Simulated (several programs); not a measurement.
## What each method gives for PbS₂ (2H monolayer)

PbS₂ (2H monolayer), relaxed with r2SCAN in the unnamed code, was computed with several methods. In-plane lattice: a = 3.726 Å, b = 3.726 Å, γ = 120.0°; thickness between the outer nuclei 3.33 Å. Around Pb lie 6 S at 2.72 Å; around S lie 3 Pb at 2.72 Å. All values are calculated for a non-magnetic cell, which may be hypothetical.

```yaml
crystal:
  lattice:
    - [3.72648, 0.00000, 0.00000]
    - [-1.86324, 3.22723, 0.00000]
    - [0.00000, 0.00000, 30.40083]
  atoms:
    - { symbol: Pb, position: [0.33333, 0.66667, 0.29604] }
    - { symbol: S, position: [0.66667, 0.33333, 0.35083] }
    - { symbol: S, position: [0.66667, 0.33333, 0.24126] }
```
Two periodic directions, a and b.

Gaps and times are for a single point on this cell. Times are rough, from shared hosts (AMD EPYC 7R13 Processor; Arm Neoverse V2; NVIDIA H100 80GB HBM3), and each method has its own mesh and cell size. PM6 (MOPAC), PM7 (MOPAC), GFN1-xTB (tblite), GFN2-xTB (tblite) treat a cluster of cells at its zone centre, which samples few k points: where these miss a band edge, the gap comes out too large for that reason alone. Gaps from k meshes are read at a limited set of points (mesh, symmetry points, PBE's band edges), so each method's own least gap may be somewhat smaller. xTB and the PM methods were fitted mostly to molecules, and can miss a solid's gap by electronvolts. Minimal bases can be far off for gaps. Times of the plane-wave ladder aren't listed, since it ran on unlike processors and cards. GLLB-SC's gap includes the derivative discontinuity. d marks a direct gap, i an indirect one (no mark: not told apart), a dash a value that wasn't computed or didn't pass its checks.

```csv
method,kind,gap (eV),atoms computed,processor time
GFN1-xTB (tblite),tight binding,0.93,cluster,–
GFN2-xTB (tblite),tight binding,0.14,cluster,–
PM7 (MOPAC),semi-empirical,5.32,cluster,–
PM6 (MOPAC),semi-empirical,4.62,cluster,–
light PBE (260 eV and a coarse mesh),light plane-wave,0.17 i,3,3.9 s
PBE/single zeta (GPAW),small basis,0.22 i,3,–
LDA,semilocal,0.07 i,3,–
PBE+SOC,semilocal,0.17 i,3,–
PBE,semilocal,0.18 i,3,–
Hartree-Fock,exact exchange,5.80 i,3,–
HSE06,hybrid,0.73 i,3,–
LC-ωPBE,hybrid,4.99 i,3,–
PBE0,hybrid,1.43 i,3,–
r2SCAN,semilocal,0.32 i,3,–
GLLB-SC (GPAW),model potential,0.57,3,–
HSE06+SOC,hybrid,0.71 i,3,–
```

Against HSE06 (0.73 eV) and with closed or daggered gaps left aside, the nearest gap at the points sampled is that of HSE06+SOC (-0.02 eV) and the farthest that of Hartree-Fock (+5.07 eV). HSE06 is only a yardstick of convenience, and nearness to it can be luck.

Only the rows marked +SOC include spin-orbit coupling.
